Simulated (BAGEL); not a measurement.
# HF/STO-3G (density fitting with qzvpp-jkfit) run of C2H4OS (SMILES CSC=O)

What is the electronic atomisation energy of C2H4OS at HF/STO-3G (density fitting with qzvpp-jkfit)? 

The results are computed with BAGEL 1.2.2.

12 further runs of the same task are left out: 12 set aside as unsound or not needed.

**1. Starting point**

The species is C2H4OS (8 atoms), meant as a singlet with charge 0. SMILES: `CSC=O`. The coordinates come from a PBE0-D4/def2-TZVP relaxation. This is one conformer, not always the lowest.

Bond lengths: C1–S2 1.795 Å, S2–C3 1.751 Å, C3–O4 1.199 Å, C1–H5 1.089 Å, C1–H6 1.089 Å, C1–H7 1.089 Å, C3–H8 1.106 Å. Angles: C1–S2–C3 99.5°, S2–C3–O4 125.6°, S2–C1–H5 110.1°, S2–C1–H6 106.9°, S2–C1–H7 110.1°, S2–C3–H8 111.0°, O4–C3–H8 123.4°, H5–C1–H6 110.1°, H5–C1–H7 109.5°, H6–C1–H7 110.1°.

**2. A single-point energy at HF/STO-3G (density fitting with qzvpp-jkfit)**

File input.json:

```json
{ "bagel" : [

{
  "title" : "molecule",
  "basis" : "sto-3g",
  "df_basis" : "qzvpp-jkfit",
  "angstrom" : "true",
  "geometry" : [
    { "atom" : "C", "xyz" : [      -0.497300,       1.057300,      -0.170400 ] },
    { "atom" : "S", "xyz" : [       0.479900,       0.191500,       1.061400 ] },
    { "atom" : "C", "xyz" : [       0.676200,      -1.345900,       0.247000 ] },
    { "atom" : "O", "xyz" : [       0.234900,      -1.626200,      -0.832400 ] },
    { "atom" : "H", "xyz" : [       0.055000,       1.125100,      -1.106300 ] },
    { "atom" : "H", "xyz" : [      -0.690600,       2.054400,       0.222800 ] },
    { "atom" : "H", "xyz" : [      -1.436700,       0.533500,      -0.339100 ] },
    { "atom" : "H", "xyz" : [       1.270900,      -2.046900,       0.861300 ] }
  ]
},

{
  "title" : "hf"
},

{
  "title" : "print",
  "file" : "orbitals.molden",
  "orbitals" : "true"
}

]}
```

Run with:

```
BAGEL_NUM_THREADS=1 BAGEL input.json > input.out
```

The log of the run:

```text
* using 1 threads per process

  ===============================================================
  ===============================================================

  *** Geometry ***

  { "atom" : "C", "xyz" : [     -0.939761,      1.998007,     -0.322009 ] },
  { "atom" : "S", "xyz" : [      0.906880,      0.361883,      2.005755 ] },
  { "atom" : "C", "xyz" : [      1.277833,     -2.543382,      0.466762 ] },
[... 4 lines of this table left out ...]
  { "atom" : "H", "xyz" : [      2.401653,     -3.868080,      1.627621 ] },

  Number of auxiliary basis functions:      427

  Since a DF basis is specified, we compute 2- and 3-index integrals:
    o Being stored without compression. Storage requirement is 0.003 GB

  Number of basis functions:       28
  Number of electrons      :       40

    * METHOD: MOLECULE                             0.25

  *** RHF ***

  === Nuclear Repulsion ===
   157.3496636510

      * DIIS with orbital gradients will be used.

  === RHF iteration (sto-3g) ===
      0       -543.98517250          0.02485803           0.02
      1       -544.07804081          0.01719618           0.01
      2       -544.13118742          0.00198717           0.02
[... 10 lines of this table left out ...]
     13       -544.13395647          0.00000001           0.02
    * SCF iteration converged.

    * Permanent dipole moment:
           (   -0.044897,    -0.269442,    -0.297339) a.u.

    * METHOD: HF                                   0.30

    * METHOD: PRINT                                0.00

  ===============================================================
```

Run time: 0.81 s. Hardware: 1 thread of Intel Xeon Platinum 8259CL at 2.50GHz (Skylake/Cascade Lake), shared host.

**3. The C atom, same level**

File input.json:

```json
{ "bagel" : [

{
  "title" : "molecule",
  "basis" : "sto-3g",
  "df_basis" : "qzvpp-jkfit",
  "angstrom" : true,
  "geometry" : [
    { "atom" : "C", "xyz" : [       0.000000,       0.000000,       0.000000 ] }
  ]
},

{ "title" : "uhf", "nopen" : 2 },

{ "title" : "print", "file" : "orbitals.molden", "orbitals" : true }

]}
```

Run the same way, it converges to -37.19852 Eh (log not shown).

**4. The H atom at the same level**

File calc.json:

```json
{ "bagel" : [

{
  "title" : "molecule",
  "basis" : "sto-3g",
  "df_basis" : "qzvpp-jkfit",
  "angstrom" : true,
  "geometry" : [
    { "atom" : "H", "xyz" : [    0.000000,    0.000000,    0.000000 ] }
  ]
},
{
  "title" : "uhf",
  "nopen" : 1
},
{
  "title" : "print",
  "file" : "orbitals.molden",
  "orbitals" : true
}

]}
```

Run the same way, it converges to -0.46658 Eh (log not shown).

**5. The O atom, same level**

File input.json:

```json
{ "bagel": [

{
  "title": "molecule",
  "basis": "sto-3g",
  "df_basis": "qzvpp-jkfit",
  "angstrom": true,
  "geometry": [
    { "atom": "O", "xyz": [    0.000000,    0.000000,    0.000000 ] }
  ]
},
{ "title": "uhf", "nopen": 2 },
{ "title": "print", "file": "orbitals.molden", "orbitals": true }

]}
```

Run the same way, it converges to -73.80422 Eh (log not shown).

**6. The S atom, same level**

File input.json:

```json
{ "bagel" : [

{
  "title" : "molecule",
  "basis" : "sto-3g",
  "df_basis" : "qzvpp-jkfit",
  "angstrom" : true,
  "geometry" : [
    { "atom" : "S", "xyz" : [       0.000000,       0.000000,       0.000000 ] }
  ]
},

{
  "title" : "uhf",
  "nopen" : 2
},

{
  "title" : "print",
  "file" : "orbitals.molden",
  "orbitals" : true
}

]}
```

Run the same way, it converges to -393.13041 Eh (log not shown).

**7. What came out**

Level: HF/STO-3G (density fitting with qzvpp-jkfit).

```
                     quantity          value
       molecule: total energy  -544.13396 Eh
      molecule: dipole moment         1.03 D
        molecule: HOMO energy       -7.31 eV
        molecule: LUMO energy        8.17 eV
      molecule: HOMO–LUMO gap       15.48 eV
         C atom: total energy   -37.19852 Eh
        C atom: dipole moment         0.00 D
                 C atom: ⟨S²⟩          2.000
         H atom: total energy    -0.46658 Eh
        H atom: dipole moment         0.00 D
                 H atom: ⟨S²⟩          0.750
         O atom: total energy   -73.80422 Eh
        O atom: dipole moment         0.00 D
                 O atom: ⟨S²⟩          2.000
         S atom: total energy  -393.13041 Eh
        S atom: dipole moment         0.00 D
                 S atom: ⟨S²⟩          2.000
electronic atomisation energy      25.468 eV
```

Taking the molecule apart into free atoms costs 25.47 eV (587 kcal/mol), before zero-point energy and without spin-orbit coupling. Hartree–Fock lacks the correlation of the bonding pairs, which as a rule makes this value much too low; in minimal bases other errors can mask that. In a minimal basis such a difference can be off by several eV, whatever the method.
